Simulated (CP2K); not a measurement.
# CH6AlNO (SMILES [CH3][Al]([NH2])[OH]): PBE0/TZV2P-MOLOPT-PBE0-GTH (core potential)

What is the energy change on altering one bond length of CH6AlNO at PBE0/TZV2P-MOLOPT-PBE0-GTH (core potential)? 

The calculation is run with CP2K 2026.2.

3 further runs of the same task are left out: 2 that didn't finish, 1 set aside as unsound or not needed. Runs told in other sessions of the task aren't counted.

## 1. The molecule

CH6AlNO has 10 atoms, charge 0, and is taken as a singlet. As SMILES, `[CH3][Al]([NH2])[OH]`. Geometry: relaxed at PBE0-D4/def2-TZVP. This is one conformer, not always the lowest.

Bond lengths: C1–Al2 1.941 Å, Al2–N3 1.771 Å, Al2–O4 1.701 Å, C1–H5 1.094 Å, C1–H6 1.094 Å, C1–H7 1.093 Å, N3–H8 1.007 Å, N3–H9 1.006 Å, O4–H10 0.955 Å. Some angles: C1–Al2–N3 121.8°, C1–Al2–O4 118.1°, N3–Al2–O4 120.1°, Al2–C1–H5 111.0°, Al2–C1–H6 110.9°, Al2–C1–H7 112.4°, Al2–N3–H8 123.8°, Al2–N3–H9 126.3°, Al2–O4–H10 124.7°, H5–C1–H6 106.7°.

## 2. A single-point energy at PBE0/TZV2P-MOLOPT-PBE0-GTH (core potential)

mol.inp reads:

```
&FORCE_EVAL
  METHOD Quickstep
  &DFT
    BASIS_SET_FILE_NAME BASIS_MOLOPT_UZH
    BASIS_SET_FILE_NAME BASIS_ADMM_UZH
    POTENTIAL_FILE_NAME POTENTIAL_UZH
    ! Quickstep
    &QS
      METHOD GPW
      EPS_DEFAULT 1.0E-10
    &END
    ! real-space grids
    &MGRID
      CUTOFF 400
      REL_CUTOFF 50
      NGRIDS 4
    &END
    ! cluster boundary conditions
    &POISSON
      PERIODIC NONE
      POISSON_SOLVER MULTIPOLE
    &END
    &SCF
      SCF_GUESS ATOMIC
      EPS_SCF 1.0E-06
      MAX_SCF 40
      &OT
        MINIMIZER DIIS
        PRECONDITIONER FULL_SINGLE_INVERSE
      &END
      &OUTER_SCF
        EPS_SCF 1.0E-06
        MAX_SCF 8
      &END
    &END
    ! functional
    &XC
      &XC_FUNCTIONAL
        &PBE
          SCALE_X 0.75
          SCALE_C 1.0
        &END
      &END
      ! exact exchange
      &HF
        FRACTION 0.25
        &SCREENING
          EPS_SCHWARZ 1.0E-09
        &END
        &MEMORY
          MAX_MEMORY 1050
        &END
      &END
    &END
    &AUXILIARY_DENSITY_MATRIX_METHOD
      ADMM_TYPE ADMMS
      EXCH_CORRECTION_FUNC PBEX
    &END
    ! extra output
    &PRINT
      &MOMENTS
        PERIODIC F
        REFERENCE COM
        MAX_MOMENT 1
      &END
      &MO_CUBES
        NLUMO 1
        NHOMO -1
        WRITE_CUBE F
      &END
      &HIRSHFELD OFF
      &END
    &END
  &END
  ! structure
  &SUBSYS
    ! vacuum box
    &CELL
      ABC 11.6 11.2 9.4
      PERIODIC NONE
    &END
    &COORD
      C      4.320250     6.727100     4.572250
      Al     5.936650     5.655900     4.498250
      N      6.074050     4.114300     5.358950
      O      7.242350     6.239200     3.577750
      H      3.948750     6.944600     3.566850
      H      4.511850     7.691300     5.052050
      H      3.518550     6.233300     5.126850
      H      5.336750     3.716900     5.917950
      H      6.877850     3.508700     5.371650
      H      8.081450     5.794400     3.482050
    &END
    &KIND C
      BASIS_SET ORB TZV2P-MOLOPT-PBE0-GTH-q4
      BASIS_SET AUX_FIT admm-tzp-q4
      POTENTIAL GTH-PBE0-q4
    &END
    &KIND Al
      BASIS_SET ORB TZV2P-MOLOPT-PBE0-GTH-q3
      BASIS_SET AUX_FIT admm-tzp-q3
      POTENTIAL GTH-PBE0-q3
    &END
    &KIND N
      BASIS_SET ORB TZV2P-MOLOPT-PBE0-GTH-q5
      BASIS_SET AUX_FIT admm-tzp-q5
      POTENTIAL GTH-PBE0-q5
    &END
    &KIND O
      BASIS_SET ORB TZV2P-MOLOPT-PBE0-GTH-q6
      BASIS_SET AUX_FIT admm-tzp-q6
      POTENTIAL GTH-PBE0-q6
    &END
    &KIND H
      BASIS_SET ORB TZV2P-MOLOPT-PBE0-GTH-q1
      BASIS_SET AUX_FIT admm-tzp-q1
      POTENTIAL GTH-PBE0-q1
    &END
  &END
&END

&GLOBAL
  PROJECT mol
  RUN_TYPE ENERGY
  PRINT_LEVEL MEDIUM
&END
```

Run with:

```console
$ OMP_NUM_THREADS=1 cp2k.psmp -i mol.inp > mol.out 2>&1
```

What it wrote:

```text
CP2K| version string:                                       CP2K version 2026.2
 CP2K| Input file name                                                   mol.inp

 GLOBAL| Basis set file name                                    BASIS_MOLOPT_UZH
 GLOBAL| Potential file name                                       POTENTIAL_UZH
 GLOBAL| Coordinate file name                                      __STD_INPUT__
 GLOBAL| Method name                                                        CP2K
 GLOBAL| Project name                                                        mol
 GLOBAL| Run type                                                         ENERGY
 GLOBAL| FFT library                                                       FFTW3
 GLOBAL| Diagonalization library                                       ScaLAPACK
 GLOBAL| Global print level                                               MEDIUM
 GLOBAL| Total number of message passing processes                             1
 GLOBAL| Number of threads for this process                                    1
 GLOBAL| CPU model name                                                  UNKNOWN

 CELL| Volume [angstrom^3]:                                          1221.248000
 CELL| Vector a [angstrom]:      11.600     0.000     0.000   |a| =    11.600000
 CELL| Vector b [angstrom]:       0.000    11.200     0.000   |b| =    11.200000
 CELL| Vector c [angstrom]:       0.000     0.000     9.400   |c| =     9.400000
 CELL| Angle (b,c), alpha [degree]:                                    90.000000
 CELL| Angle (a,c), beta  [degree]:                                    90.000000
 CELL| Angle (a,b), gamma [degree]:                                    90.000000
 CELL| Numerically orthorhombic:                                             YES
 CELL| Periodicity                                                          NONE

 GENERATE|  Preliminary Number of Bonds generated:                             0
 GENERATE|  Achieved consistency in connectivity generation.

 PW_GRID| Information for grid number                                          1
 PW_GRID| Cutoff [a.u.]                                                     23.7
 PW_GRID| spherical cutoff:                                                   NO
 PW_GRID|   Bounds   1              0      49                Points:          50
 PW_GRID|   Bounds   2              0      49                Points:          50
 PW_GRID|   Bounds   3              0      49                Points:          50
 PW_GRID| Volume element (a.u.^3)  0.6593E-01     Volume (a.u.^3)      8241.3901
 PW_GRID| Grid span                                                    HALFSPACE

 DFT| Spin restricted Kohn-Sham (RKS) calculation                            RKS
 DFT| Multiplicity                                                             1
 DFT| Number of spin states                                                    1
 DFT| Charge                                                                   0
 DFT| Self-interaction correction (SIC)                                       NO
 DFT| Cutoffs: density                                              1.000000E-10
 DFT|          gradient                                             1.000000E-10
 DFT|          tau                                                  1.000000E-10
 DFT|          cutoff_smoothing_range                               0.000000E+00
 DFT| XC density smoothing                                                  NONE
 DFT| XC derivatives                                                          PW

 FUNCTIONAL| PBE:

 QS| Method:                                                                 GPW
 QS| Density plane wave grid type                        NON-SPHERICAL FULLSPACE
 QS| Number of grid levels:                                                    4
 QS| Density cutoff [a.u.]:                                                200.0
 QS| Multi grid cutoff [a.u.]: 1) grid level                               200.0
 QS|                           2) grid level                                66.7
 QS|                           3) grid level                                22.2
 QS|                           4) grid level                                 7.4
 QS| Grid level progression factor:                                          3.0
 QS| Relative density cutoff [a.u.]:                                        25.0
 QS| Interaction thresholds: eps_pgf_orb:                                1.0E-05
 QS|                         eps_filter_matrix:                          0.0E+00
 QS|                         eps_core_charge:                            1.0E-12
 QS|                         eps_rho_gspace:                             1.0E-10
 QS|                         eps_rho_rspace:                             1.0E-10
 QS|                         eps_gvg_rspace:                             1.0E-05
 QS|                         eps_ppl:                                    1.0E-02
 QS|                         eps_ppnl:                                   1.0E-07

 ADMM| Specific ADMM type specified                                        ADMMS
 ADMM| Density matrix purification method                                   NONE
 ADMM| Orbital projection with charge constrain
 ADMM| Use Merlot (2014) scaling model
 ADMM| eps_filter                                                0.000000000
 ADMM| Exchange functional in correction term                               PBEX

 ATOMIC KIND INFORMATION

  1. Atomic kind: C                                     Number of atoms:       1

     Orbital Basis Set                                  TZV2P-MOLOPT-PBE0-GTH-q4

[... 247 lines left out ...]
  Step     Update method      Time    Convergence         Total energy    Change
[... 1 line left out ...]
  Decoupling Energy:                                               0.0008030479
[... 2 lines left out ...]
  Decoupling Energy:                                               0.0010936882
[... 1 line left out ...]
  Decoupling Energy:                                               0.0007162321
[... 1 line left out ...]
  Decoupling Energy:                                               0.0001821236
[... 1 line left out ...]
  Decoupling Energy:                                               0.0002936911
[... 1 line left out ...]
  Decoupling Energy:                                               0.0000362705
[... 1 line left out ...]
  Decoupling Energy:                                               0.0000852386
[... 1 line left out ...]
  Decoupling Energy:                                               0.0001491105
[... 1 line left out ...]
  Decoupling Energy:                                               0.0001092924
[... 1 line left out ...]
  Decoupling Energy:                                               0.0001092745
[... 1 line left out ...]
  Decoupling Energy:                                               0.0001053292
[... 1 line left out ...]
  Decoupling Energy:                                               0.0001027943
[... 1 line left out ...]
  Decoupling Energy:                                               0.0001007096
[... 1 line left out ...]
  Decoupling Energy:                                               0.0000988827
[... 1 line left out ...]
  Decoupling Energy:                                               0.0000982032
[... 1 line left out ...]
  Decoupling Energy:                                               0.0000976615
[... 1 line left out ...]
  Decoupling Energy:                                               0.0000974429
[... 1 line left out ...]
  Decoupling Energy:                                               0.0000973229
[... 1 line left out ...]
  Decoupling Energy:                                               0.0000972866
[... 1 line left out ...]
  Decoupling Energy:                                               0.0000972085
[... 1 line left out ...]
  Decoupling Energy:                                               0.0000971984
    21 OT DIIS     0.80E-01    3.7     0.00002763       -37.3626430318 -3.96E-07
  Decoupling Energy:                                               0.0000971683
    22 OT DIIS     0.80E-01    3.5     0.00002143       -37.3626432248 -1.93E-07
  Decoupling Energy:                                               0.0000971678
    23 OT DIIS     0.80E-01    3.7     0.00001635       -37.3626433470 -1.22E-07
  Decoupling Energy:                                               0.0000971750
    24 OT DIIS     0.80E-01    3.5     0.00001163       -37.3626434311 -8.41E-08
  Decoupling Energy:                                               0.0000971867
    25 OT DIIS     0.80E-01    3.7     0.00000821       -37.3626434770 -4.59E-08
  Decoupling Energy:                                               0.0000971976
    26 OT DIIS     0.80E-01    3.5     0.00000595       -37.3626434986 -2.16E-08
  Decoupling Energy:                                               0.0000972052
    27 OT DIIS     0.80E-01    3.7     0.00000434       -37.3626435101 -1.15E-08
  Decoupling Energy:                                               0.0000972054
    28 OT DIIS     0.80E-01    3.5     0.00000324       -37.3626435160 -5.90E-09
  Decoupling Energy:                                               0.0000972078
    29 OT DIIS     0.80E-01    3.7     0.00000248       -37.3626435189 -2.91E-09
  Decoupling Energy:                                               0.0000972069
    30 OT DIIS     0.80E-01    3.5     0.00000192       -37.3626435207 -1.78E-09
  Decoupling Energy:                                               0.0000972080
    31 OT DIIS     0.80E-01    3.7     0.00000155       -37.3626435217 -1.00E-09
  Decoupling Energy:                                               0.0000972097
    32 OT DIIS     0.80E-01    3.5     0.00000121       -37.3626435224 -7.27E-10
  Decoupling Energy:                                               0.0000972110
    33 OT DIIS     0.80E-01    3.7     0.00000092       -37.3626435229 -4.59E-10

  *** SCF run converged in    33 steps ***

  Electronic density on regular grids:        -23.9999999995        0.0000000005
  Core density on regular grids:               23.9999999981       -0.0000000019
  Total charge density on r-space grids:       -0.0000000015
  Total charge density g-space grids:          -0.0000000015

  Overlap energy of the core charge distribution:               0.00000125600478
  Self energy of the core charge distribution:                -93.20352175648722
  Core Hamiltonian energy:                                     27.60545821119909
  Hartree energy:                                              39.02934127585497
  Exchange-correlation energy:                                 -8.30313488343589
  Hartree-Fock Exchange energy:                                -2.49078762603944

  Total energy:                                               -37.36264352290371

  outer SCF iter =    1 RMS gradient =   0.92E-06 energy =        -37.3626435229
  outer SCF loop converged in   1 iterations or   33 steps

 !-----------------------------------------------------------------------------!
                     Mulliken Population Analysis

 #  Atom  Element  Kind  Atomic population                           Net charge
       1     C        1          4.412048                             -0.412048
       2     Al       2          2.069344                              0.930656
       3     N        3          5.488276                             -0.488276
[... 6 lines of this table left out ...]
      10     H        5          0.882502                              0.117498
 # Total charge                             24.000000                 -0.000000

 !-----------------------------------------------------------------------------!

 ELECTRIC/MAGNETIC MOMENTS
  Reference Point [Bohr]             11.21938762     10.70217858      8.49434016
  Charges
    Electronic=    -24.00000000    Core=    24.00000000    Total=    -0.00000000
  Dipoles are based on the traditional operator.
  Dipole moment [Debye]
    X=  0.2620486E+00 Y= -0.1573020E+01 Z=  0.8417545E+00  Total=      1.8032224

  Eigenvalues of the occupied subspace spin            1
 ---------------------------------------------
      -0.99713868     -0.84977992     -0.69599607     -0.50655231
      -0.48493160     -0.42981183     -0.40087923     -0.39851181
      -0.33696468     -0.32622567     -0.30916668     -0.26707074
 Fermi Energy [eV] :   -7.267364

  Using OT eigensolver for additional unoccupied orbitals spin            1
  Lowest Eigenvalues of the unoccupied subspace spin            1
 -----------------------------------------------------
 OT| Eigensolver reached convergence in 81 iterations
       0.01494285

 HOMO - LUMO gap [eV] :    7.673980

 ENERGY| Total FORCE_EVAL ( QS ) energy [hartree]            -37.362643522903710

 MEMORY| Estimated peak process memory [MiB]                                1111

 -------------------------------------------------------------------------------
 ----                             MULTIGRID INFO                            ----
 -------------------------------------------------------------------------------
 count for grid        1:          80650          cutoff [a.u.]          200.00
 count for grid        2:          47545          cutoff [a.u.]           66.67
 count for grid        3:          33204          cutoff [a.u.]           22.22
 count for grid        4:          10385          cutoff [a.u.]            7.41
 total gridlevel count  :         171784

 -------------------------------------------------------------------------------
 -                                                                             -
 -                                T I M I N G                                  -
 -                                                                             -
 -------------------------------------------------------------------------------
 SUBROUTINE                       CALLS  ASD         SELF TIME        TOTAL TIME
                                MAXIMUM       AVERAGE  MAXIMUM  AVERAGE  MAXIMUM
 CP2K                                 1  1.0    0.092    0.092  124.359  124.359
 qs_energies                          1  2.0    0.000    0.000  123.385  123.385
 scf_env_do_scf                       1  3.0    0.000    0.000  122.456  122.456
 scf_env_do_scf_inner_loop           33  4.0    0.003    0.003  116.121  116.121
 qs_ks_update_qs_env                 34  5.0    0.000    0.000  113.338  113.338
 rebuild_ks_matrix                   33  6.0    0.000    0.000  113.334  113.334
 qs_ks_build_kohn_sham_matrix        33  7.0    0.005    0.005  113.334  113.334
 qs_vxc_create                       66  8.0    0.001    0.001   76.839   76.839
 xc_vxc_pw_create                    66  9.0    0.751    0.751   76.838   76.838
 fft_wrap_pw1pw2                   1095 10.8    0.020    0.020   64.474   64.474
 fft_wrap_pw1pw2_200                696 12.2    5.123    5.123   62.562   62.562
 xc_rho_set_and_dset_create          66 10.0    0.503    0.503   46.783   46.783
 xc_pw_derive                       396 11.0    0.005    0.005   38.787   38.787
 fft3d_s                           1096 12.8   34.959   34.959   34.971   34.971
 xc_functional_eval                  66 11.0    0.001    0.001   30.887   30.887
 -------------------------------------------------------------------------------

 -------------------------------------------------------------------------------
```

Wall time 2.1 min (1 thread of Arm Neoverse V1, shared host); peak memory 1.1 GiB.

(Part 1 of 2 ends here.)
